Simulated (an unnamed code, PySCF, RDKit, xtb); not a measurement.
**HfI3F: which of the isomers drawn lies lowest?**

Which of a sample of isomers of HfI3F is the most stable in the gas at 298.15 K, and what are its properties? The sample is small against all isomers, and the most stable one of this formula need not be in it. One structure proposed beforehand is put among the starts (marked given), to see whether the search confirms or beats it.

The funnel: GFN2-xTB relaxations, single points with a density functional, relaxations at PBE0-D4/def2-SVP, harmonic vibrations (at GFN2-xTB), and a last energy at a higher level. All values are calculated.

1 further run of the same task is left out (set aside as unsound or not needed).

## 1. Possible bonding patterns

Isomers were drawn by moving bonds and hydrogen atoms under normal valences; this is a sample, not all of them. O–O, O–halogen and N–halogen bonds and N–N–N chains are not drawn. That gives 1 candidate.

```csv
label,SMILES,spin
c925,[F][Hf]([I])([I])[I],singlet
```

Candidates are built by distance geometry, with a force field where one applies, in up to four conformers (letters a to d). 6 more come from a given structure, shaken or with two atoms exchanged.

## 2. Cheap relaxation of all starts

All 8 starts are relaxed the same way. One of them, c579 (given structure with two atoms exchanged), in full:

start.xyz reads:

```xyz
5
c579
F     -2.506800    -0.969100    -1.557400
Hf     0.295600     0.095500     0.015400
I      2.671200    -2.158100     0.015100
I     -0.823400    -0.068900     2.103100
I      0.413400     3.026900    -0.617500
```

On the command line:

```
$ xtb start.xyz --gfn 2 --opt --uhf 2
```

The log of the run (excerpt; [...] marks lines left out):

```text
* xtb version 6.7.1
[...]
          :  # basis functions                  44          :
[...]
          :  # electrons                        32          :
[...]
          :  Hamiltonian                  GFN2-xTB          :
[...]
          :  net charge                          0          :
          :  unpaired electrons                  2          :
[...]
   *** convergence criteria satisfied after 163 iterations ***
[...]
   *** GEOMETRY OPTIMIZATION CONVERGED AFTER 33 ITERATIONS ***
[...]
   *** convergence criteria satisfied after 4 iterations ***
[...]
         ::                     SUMMARY                     ::
         :::::::::::::::::::::::::::::::::::::::::::::::::::::
         :: total energy             -17.847467978818 Eh    ::
         :: gradient norm              0.000049964738 Eh/a0 ::
         :: HOMO-LUMO gap              0.005961400991 eV    ::
         ::.................................................::
         :: SCC energy               -17.873601620994 Eh    ::
         :: -> isotropic ES            0.024861957296 Eh    ::
         :: -> anisotropic ES         -0.000436100039 Eh    ::
         :: -> anisotropic XC         -0.019187968916 Eh    ::
         :: -> dispersion             -0.005828368436 Eh    ::
         :: repulsion energy           0.026133642176 Eh    ::
         :: add. restraining           0.000000000000 Eh    ::
         :: total charge               0.000000000022 e     ::
         :::::::::::::::::::::::::::::::::::::::::::::::::::::
[...]
        17        0.5288           -0.3225012              -8.7757 (HOMO)
        18        0.4712           -0.3222821              -8.7697 (LUMO)
[...]
     #   Z          covCN         q      C6AA      α(0)
     1   9          0.638    -0.439    14.058     4.425
     2  72          2.999     0.637   153.984    26.713
     3  53          0.787    -0.067   376.382    33.492
     4  53          0.787    -0.066   376.340    33.490
     5  53          0.787    -0.065   376.226    33.485
[...]
     #   Z sym  total        # sym  WBO       # sym  WBO       # sym  WBO
 ---------------------------------------------------------------------------
     1   9      0.980 --     2      0.843
     2  72      3.205 --     1      0.843     3      0.789     4      0.788
                             5      0.786
     3  53      0.936 --     2      0.789
     4  53      0.935 --     2      0.788
     5  53      0.932 --     2      0.786
 ---------------------------------------------------------------------------
[...]
molecular dipole:
                 x           y           z       tot (Debye)
 q only:        0.918       0.447       0.789
   full:        0.254       0.064       0.227       0.880
molecular quadrupole (traceless):
[...]
          | TOTAL ENERGY              -17.847467978818 Eh   |
          | GRADIENT NORM               0.000049964738 Eh/α |
          | HOMO-LUMO GAP               0.005961400991 eV   |
           -------------------------------------------------
[...]
```

## 3. What the search left

8 of the 8 relaxations converged; 6 ended on a minimum already found. 2 distinct structures remain:

```csv
label,start,SMILES after,spin,energy (kcal/mol)
c630,altered,[F][Hf]([I])([I])[I],singlet,0.0
c579,altered,[F][Hf]([I])([I])[I],triplet,86.9
```

GFN2-xTB has no spin polarisation, so it can't rank spin states and is rough for open shells.

## 4. Single points on the low minima

A choice of the minima (the low ones first, few conformers of a pattern, up to a cap) and the lowest that fell apart get a single point at r2SCAN-D4/def2-SVP on the tight-binding geometry. The first, c630:

input.yaml reads:

```yaml
crystal:
  periodic: [false, false, false]
  atoms:
    - {symbol: F, position_ang: [-0.652837, 0.075765, 1.719590]}
    - {symbol: Hf, position_ang: [-0.119030, 0.177970, -0.049412]}
    - {symbol: I, position_ang: [2.025047, -1.519299, -0.120705]}
    - {symbol: I, position_ang: [-2.342954, -0.683559, -1.389191]}
    - {symbol: I, position_ang: [0.473252, 2.832886, -0.337498]}
basis:
  gaussian: {orbitals: def2-SVP}
hamiltonian: {xc: r2scan, dispersion: d4}
scf: {lower_state_search: "off"}
output: {orbitals: {seedname: orbitals}}
```

On the command line:

```
$ dft run input.yaml --threads 2 --pin off --max-ram 5220MiB --events-out events.jsonl --progress --plain --runs-dir runs
```

The log of the run (excerpt; [...] marks lines left out):

```text
Warning: RAYON_NUM_THREADS=2 ignored (pool sized by the plan → 2); use --threads N
Functional definition: r2SCAN
  name "r2SCAN"
[...]
1410 factors; their error is unknown
[...]
mean field -28340.82750053 eV, -1041.5062005417 hartree, gradient 7.6e-6 eV, S^2 0.000000; 0 other end points of the search recorded, 0 dependent functions left out
reference -28340.82751692 eV, -1041.5062011438 hartree; 48, 48 occupied and 76, 76 virtual orbitals, 1410 factors
Total energy: -28340.87942668 eV, -1041.5081087923 hartree
Checks for a lower state left out: stability, starts, cluster_reference, orbital_swaps, neighbouring_geometries, increment
```

It took 3.9 s on 2 threads of Arm Neoverse V1, shared host; peak memory 0.18 GiB.

Relative energies in kcal/mol, each column from its lowest structure that stays in one piece:

```csv
label,SMILES,spin,GFN2-xTB,r2SCAN-D4/def2-SVP
c630,[F][Hf]([I])([I])[I],singlet,0.0,0.0
c579,[F][Hf]([I])([I])[I],triplet,86.9,87.5
```

## 5. Relaxing the best candidates

2 candidates are relaxed at PBE0-D4/def2-SVP (chosen among the lowest in one piece, with other spins of them). The first, c630:

input.yaml reads:

```yaml
basis:
  gaussian:
    orbitals: def2-SVP
crystal:
  periodic: [false, false, false]
  atoms:
    - {symbol: F, position_ang: [-0.652837, 0.075765, 1.719590]}
    - {symbol: Hf, position_ang: [-0.119030, 0.177970, -0.049412]}
    - {symbol: I, position_ang: [2.025047, -1.519299, -0.120705]}
    - {symbol: I, position_ang: [-2.342954, -0.683559, -1.389191]}
    - {symbol: I, position_ang: [0.473252, 2.832886, -0.337498]}
total_charge: 0
hamiltonian:
  xc: {name: PBE0}
  dispersion: d4
scf:
  lower_state_search: "off"
relax:
  f_tol: 0.006
```

On the command line:

```
$ dft run input.yaml --threads 2 --pin off --max-ram 5220MiB --events-out events.jsonl --progress --plain --runs-dir runs
```

The log of the run (excerpt; [...] marks lines left out):

```text
Warning: RAYON_NUM_THREADS=2 ignored (pool sized by the plan → 2); use --threads N
[...]
Functional definition: PBE0
  name "PBE0"
[...]
1593 factors; integrals over basis functions are off by at most 3.2e-4 eV
[...]
mean field -28329.83034545 eV, -1041.1020625466 hartree, gradient 5.9e-6 eV, S^2 0.000000; 0 other end points of the search recorded, 0 dependent functions left out
[...]
reference -28329.83038389 eV, -1041.1020639591 hartree; 48, 48 occupied and 76, 76 virtual orbitals, 1593 factors
relax step   1: F+E_penalty+E_count = -28330.03356447 eV  Δ(F+E_penalty+E_count) = +0.000e0 eV  max|allowed force component| = 7.400e-1 eV/Å  Δτ_max = 0.0000 Å  (15 SCF iters, accepted)
[...]
relax step   4: F+E_penalty+E_count = -28330.15666019 eV  Δ(F+E_penalty+E_count) = -5.350e-3 eV  max|allowed force component| = 6.484e-2 eV/Å  Δτ_max = 0.0158 Å  (22 SCF iters, accepted)
[...]
relax step   5: F+E_penalty+E_count = -28330.15673151 eV  Δ(F+E_penalty+E_count) = -7.132e-5 eV  max|allowed force component| = 6.358e-4 eV/Å  Δτ_max = 0.0030 Å  (23 SCF iters, accepted)
Total energy: -28330.15677032 eV, -1041.1140584393 hartree
Atom 0 at    -0.710354     0.064613     1.911462 Å, force     0.000146     0.000020    -0.000446 eV/Å
Atom 1 at    -0.166481     0.168499     0.107733 Å, force    -0.000174     0.000033     0.000636 eV/Å
Atom 2 at     1.964107    -1.427983    -0.260844 Å, force     0.000119    -0.000113    -0.000035 eV/Å
Atom 3 at    -2.191232    -0.632568    -1.467915 Å, force    -0.000121    -0.000069    -0.000121 eV/Å
Atom 4 at     0.487438     2.711202    -0.467652 Å, force     0.000031     0.000129    -0.000034 eV/Å
Dipole moment:     0.026941     0.005140    -0.089361 e Å
Checks for a lower state left out: stability, starts, cluster_reference, orbital_swaps, neighbouring_geometries, increment
```

Wall time 29 s (2 threads of Arm Neoverse V1, shared host); peak memory 0.4 GiB.

Energy change by step (eV): 0.0000, -0.1084, -0.1177, -0.1231, -0.1232.

After the run. Bond lengths: F1–Hf2 1.887 Å, Hf2–I3 2.688 Å, Hf2–I4 2.688 Å, Hf2–I5 2.688 Å. Angles: F1–Hf2–I3 109.1°, F1–Hf2–I4 109.1°, F1–Hf2–I5 109.1°, I3–Hf2–I4 109.9°, I3–Hf2–I5 109.9°, I4–Hf2–I5 109.9°.

## 6. The relaxed candidates

```csv
label,spin,r2SCAN-D4/def2-SVP (kcal/mol),"PBE0-D4/def2-SVP, relaxed (kcal/mol)",time
c630,singlet,0.0,0.0,29 s
c579,triplet,87.5,65.2,4 min
```

c630: Bond lengths: F1–Hf2 1.887 Å, Hf2–I3 2.688 Å, Hf2–I4 2.688 Å, Hf2–I5 2.688 Å. Angles: F1–Hf2–I3 109.1°, F1–Hf2–I4 109.1°, F1–Hf2–I5 109.1°, I3–Hf2–I4 109.9°, I3–Hf2–I5 109.9°, I4–Hf2–I5 109.9°.

c579: Bond lengths: F1–Hf2 1.893 Å, Hf2–I3 2.701 Å, Hf2–I4 2.884 Å, Hf2–I5 2.885 Å. Angles: F1–Hf2–I3 115.0°, F1–Hf2–I4 113.8°, F1–Hf2–I5 113.7°, I3–Hf2–I4 119.2°, I3–Hf2–I5 119.3°, I4–Hf2–I5 67.5°.

## 7. Harmonic analysis of the finalists

The lowest few in one piece go on as finalists. In this search the thermal terms come from GFN2-xTB at its own nearest minimum. The first, c630:

start.xyz reads:

```xyz
5
c630
F     -0.710354     0.064613     1.911462
Hf    -0.166481     0.168499     0.107733
I      1.964107    -1.427983    -0.260844
I     -2.191232    -0.632568    -1.467915
I      0.487438     2.711202    -0.467652
```

On the command line:

```
$ xtb start.xyz --gfn 2 --ohess tight
```

The log of the run (excerpt; [...] marks lines left out):

```text
* xtb version 6.7.1
[...]
          :  # basis functions                  44          :
[...]
          :  # electrons                        32          :
[...]
          :  Hamiltonian                  GFN2-xTB          :
[...]
          :  net charge                          0          :
          :  unpaired electrons                  0          :
[...]
   *** convergence criteria satisfied after 24 iterations ***
[...]
   *** GEOMETRY OPTIMIZATION CONVERGED AFTER 12 ITERATIONS ***
[...]
   *** convergence criteria satisfied after 3 iterations ***
[...]
         ::                     SUMMARY                     ::
         :::::::::::::::::::::::::::::::::::::::::::::::::::::
         :: total energy             -17.985999805478 Eh    ::
         :: gradient norm              0.000154660273 Eh/a0 ::
         :: HOMO-LUMO gap              3.827380949979 eV    ::
         ::.................................................::
         :: SCC energy               -18.018608748644 Eh    ::
         :: -> isotropic ES           -0.035068462757 Eh    ::
         :: -> anisotropic ES          0.005657260814 Eh    ::
         :: -> anisotropic XC         -0.026416402712 Eh    ::
         :: -> dispersion             -0.005971703047 Eh    ::
         :: repulsion energy           0.032608943167 Eh    ::
         :: add. restraining           0.000000000000 Eh    ::
         :: total charge              -0.000000000000 e     ::
         :::::::::::::::::::::::::::::::::::::::::::::::::::::
[...]
        16        2.0000           -0.4637051             -12.6181 (HOMO)
        17                         -0.3230516              -8.7907 (LUMO)
[...]
     #   Z          covCN         q      C6AA      α(0)
     1   9          0.638    -0.478    14.574     4.505
     2  72          3.006     1.137   131.025    24.641
     3  53          0.790    -0.220   387.963    34.003
     4  53          0.790    -0.220   387.968    34.004
     5  53          0.790    -0.220   387.954    34.003
[...]
          | TOTAL ENERGY              -17.985999805478 Eh   |
          | TOTAL ENTHALPY            -17.973083236102 Eh   |
          | TOTAL FREE ENERGY         -18.021961919307 Eh   |
          | GRADIENT NORM               0.000154669980 Eh/α |
[...]
```

## 8. Thermal terms of the finalists

As xtb prints them, at 298.15 K, with its own treatment of low modes:

```csv
label,SMILES,spin,lowest mode (cm⁻¹),zero-point (kcal/mol),G − E (kcal/mol)
c630,[F][Hf]([I])([I])[I],singlet,29,2.0,-22.6
c579,[F][Hf]([I])([I])[I] ‡,triplet,8,1.7,-24.5
```

‡ marks the bonded skeleton alone, with all bonds drawn single: no Lewis structure was assigned that passes a check against the bond lengths.

## 9. Last filter: a higher level

Single points at CCSD(T)/def2-SVP + MP2/def2-TZVPP - MP2/def2-SVP on the refined geometries decide the order.

c630, CCSD(T)/def2-SVP:

input.yaml reads:

```yaml
crystal:
  periodic: [false, false, false]
  atoms:
    - symbol: F
      position_ang: [-0.710354, 0.064613, 1.911462]
    - symbol: Hf
      position_ang: [-0.166481, 0.168499, 0.107733]
    - symbol: I
      position_ang: [1.964107, -1.427983, -0.260844]
    - symbol: I
      position_ang: [-2.191232, -0.632568, -1.467915]
    - symbol: I
      position_ang: [0.487438, 2.711202, -0.467652]
basis:
  gaussian: {orbitals: def2-SVP}
correlation: {method: ccsd_t, frozen_orbitals: {F: 1, Hf: 0, I: 4}}
```

On the command line:

```
$ dft run input.yaml --threads 2 --pin off --max-ram 5220MiB --events-out events.jsonl --progress --plain --runs-dir runs
```

The log of the run (excerpt; [...] marks lines left out):

```text
Warning: RAYON_NUM_THREADS=2 ignored (pool sized by the plan → 2); use --threads N
Functional definition: HF
  name "HF"
[...]
1452 factors; integrals over basis functions are off by at most 3.7e-4 eV
[...]
mean field -28220.57237813 eV, -1037.0869063053 hartree, gradient 2.8e-6 eV, S^2 0.000000; 0 other end points of the search recorded, 0 dependent functions left out
13 core orbitals not correlated: weight in the atoms' cores, before any rotation towards them, 1.000 or more for the frozen orbitals, at most 0.000 for the correlated occupied ones
reference -28220.57237813 eV, -1037.0869063053 hartree; 35, 35 occupied and 76, 76 virtual orbitals, 1452 factors
second order -20.76484135 eV of doubles, -0.00000000 eV of singles
cycle   1  -20.28226164 eV  change    4.8e-1 eV  update   1.8e-1
[...]
cycle   9  -20.97770401 eV  change   -4.3e-5 eV  update   4.6e-5
perturbative correction -0.68824316 eV, -0.0252924697 hartree
Total energy: -28242.23832531 eV, -1037.8831151784 hartree
```

It took 78 s on 2 threads of Arm Neoverse V1, shared host; peak memory 1.1 GiB.

## 10. c630 at MP2/def2-TZVPP

input.yaml reads:

```yaml
crystal:
  periodic: [false, false, false]
  atoms:
    - {symbol: F, position_ang: [-0.710354, 0.064613, 1.911462]}
    - {symbol: Hf, position_ang: [-0.166481, 0.168499, 0.107733]}
    - {symbol: I, position_ang: [1.964107, -1.427983, -0.260844]}
    - {symbol: I, position_ang: [-2.191232, -0.632568, -1.467915]}
    - {symbol: I, position_ang: [0.487438, 2.711202, -0.467652]}
basis:
  gaussian:
    orbitals: def2-TZVPP
correlation:
  method: mp2
  frozen_orbitals: {F: 1, Hf: 0, I: 4}
```

On the command line:

```
$ dft run input.yaml --threads 2 --pin off --max-ram 5220MiB --events-out events.jsonl --progress --plain --runs-dir runs
```

The log of the run:

```text
Warning: RAYON_NUM_THREADS=2 ignored (pool sized by the plan → 2); use --threads N
[... 2 set-up lines as earlier in the session ...]
  exchange = exact_x
  correlation = 0
2008 factors; integrals over basis functions are off by at most 9.2e-4 eV
mean field evaluation 1: about -28221.5804 eV, gradient 4.0e1 eV
mean field evaluation 2: about -28221.6505 eV, gradient 4.0e1 eV
mean field evaluation 4: about -28225.4228 eV, gradient 3.6e0 eV
mean field evaluation 8: about -28225.4692 eV, gradient 4.2e-1 eV
mean field evaluation 16: about -28225.4702 eV, gradient 1.3e-6 eV
mean field -28225.47016892 eV, -1037.2668967971 hartree, gradient 1.3e-6 eV, S^2 0.000000; 0 other end points of the search recorded, 0 dependent functions left out
13 core orbitals not correlated: weight in the atoms' cores, before any rotation towards them, 1.000 or more for the frozen orbitals, at most 0.000 for the correlated occupied ones
reference -28225.47016892 eV, -1037.2668967971 hartree; 35, 35 occupied and 189, 189 virtual orbitals, 2008 factors
second order -55.98136324 eV of doubles, -0.00000000 eV of singles
Total energy: -28281.45153217 eV, -1039.3241739508 hartree
```

Wall time 14 s (2 threads of Arm Neoverse V1, shared host); peak memory 0.81 GiB.

## 11. c579 at CCSD(T)/def2-SVP

input.yaml reads:

```yaml
crystal:
  periodic: [false, false, false]
  atoms:
    - {symbol: F, position_ang: [-1.444797, -0.929212, -1.437250]}
    - {symbol: Hf, position_ang: [-0.028305, -0.371017, -0.312683]}
    - {symbol: I, position_ang: [2.205039, -1.882504, -0.456656]}
    - {symbol: I, position_ang: [-0.899143, 0.614711, 2.254210]}
    - {symbol: I, position_ang: [0.217206, 2.494323, -0.088921]}
basis:
  gaussian: {orbitals: def2-SVP}
magnetization: {spin_polarized: true, initial_magnetization: 2}
correlation: {method: ccsd_t, frozen_orbitals: {F: 1, Hf: 0, I: 4}}
scf: {omitted_lower_state_checks: [cluster_reference]}
```

On the command line:

```
$ dft run input.yaml --threads 2 --pin off --max-ram 5220MiB --events-out events.jsonl --progress --plain --runs-dir runs
```

The log of the run (excerpt; [...] marks lines left out):

```text
Warning: RAYON_NUM_THREADS=2 ignored (pool sized by the plan → 2); use --threads N
[... 2 set-up lines as earlier in the session ...]
[...]
1453 factors; integrals over basis functions are off by at most 3.4e-4 eV
[...]
mean field -28218.06279939 eV, -1036.9946809877 hartree, gradient 9.8e-6 eV, S^2 2.019619; 7 other end points of the search recorded, 0 dependent functions left out
13 core orbitals not correlated: weight in the atoms' cores, before any rotation towards them, 1.000 or more for the frozen orbitals, at most 0.000 for the correlated occupied ones
reference -28218.06279939 eV, -1036.9946809877 hartree; 36, 34 occupied and 75, 77 virtual orbitals, 1453 factors
second order -19.93789096 eV of doubles, -0.00000000 eV of singles
cycle   1  -19.84631699 eV  change    9.2e-2 eV  update   1.5e-1
[...]
cycle  13  -20.46986825 eV  change   -1.9e-6 eV  update   2.9e-5
perturbative correction -0.58475685 eV, -0.0214894179 hartree
Total energy: -28239.11742449 eV, -1037.7684241887 hartree
Checks for a lower state left out: cluster_reference
```

Wall time 6.6 min (2 threads of Arm Neoverse V1, shared host); peak memory 3 GiB.

## 12. Free energies and the winner

Energies in kcal/mol from c630; G adds the thermal terms to the CCSD(T)/def2-SVP + MP2/def2-TZVPP - MP2/def2-SVP energy. The columns left of the relaxed level are at the tight-binding geometries.

```csv
label,SMILES,spin,r2SCAN-D4/def2-SVP,PBE0-D4/def2-SVP,HF/def2-SVP,MP2/def2-SVP,CCSD(T)/def2-SVP + MP2/def2-TZVPP - MP2/def2-SVP,G,share at equilibrium,T1
c630,[F][Hf]([I])([I])[I],singlet,0.0,0.0,0.0,0.0,0.0,0.0,100.0 %,0.014
c579,[F][Hf]([I])([I])[I] ‡,triplet,87.5,65.2,57.9,76.9,73.4,71.5,< 0.1 %,0.015
```

‡ marks the bonded skeleton alone, with all bonds drawn single: no Lewis structure was assigned that passes a check against the bond lengths.

Lowest found: c630, `[F][Hf]([I])([I])[I]`, a singlet. Bond lengths: F1–Hf2 1.887 Å, Hf2–I3 2.688 Å, Hf2–I4 2.688 Å, Hf2–I5 2.688 Å. Angles: F1–Hf2–I3 109.1°, F1–Hf2–I4 109.1°, F1–Hf2–I5 109.1°, I3–Hf2–I4 109.9°, I3–Hf2–I5 109.9°, I4–Hf2–I5 109.9°.

```xyz
5

F    -0.7104    0.0646    1.9115
Hf   -0.1665    0.1685    0.1077
I     1.9641   -1.4280   -0.2608
I    -2.1912   -0.6326   -1.4679
I     0.4874    2.7112   -0.4677
```

(Continued in part 2 of 2.)
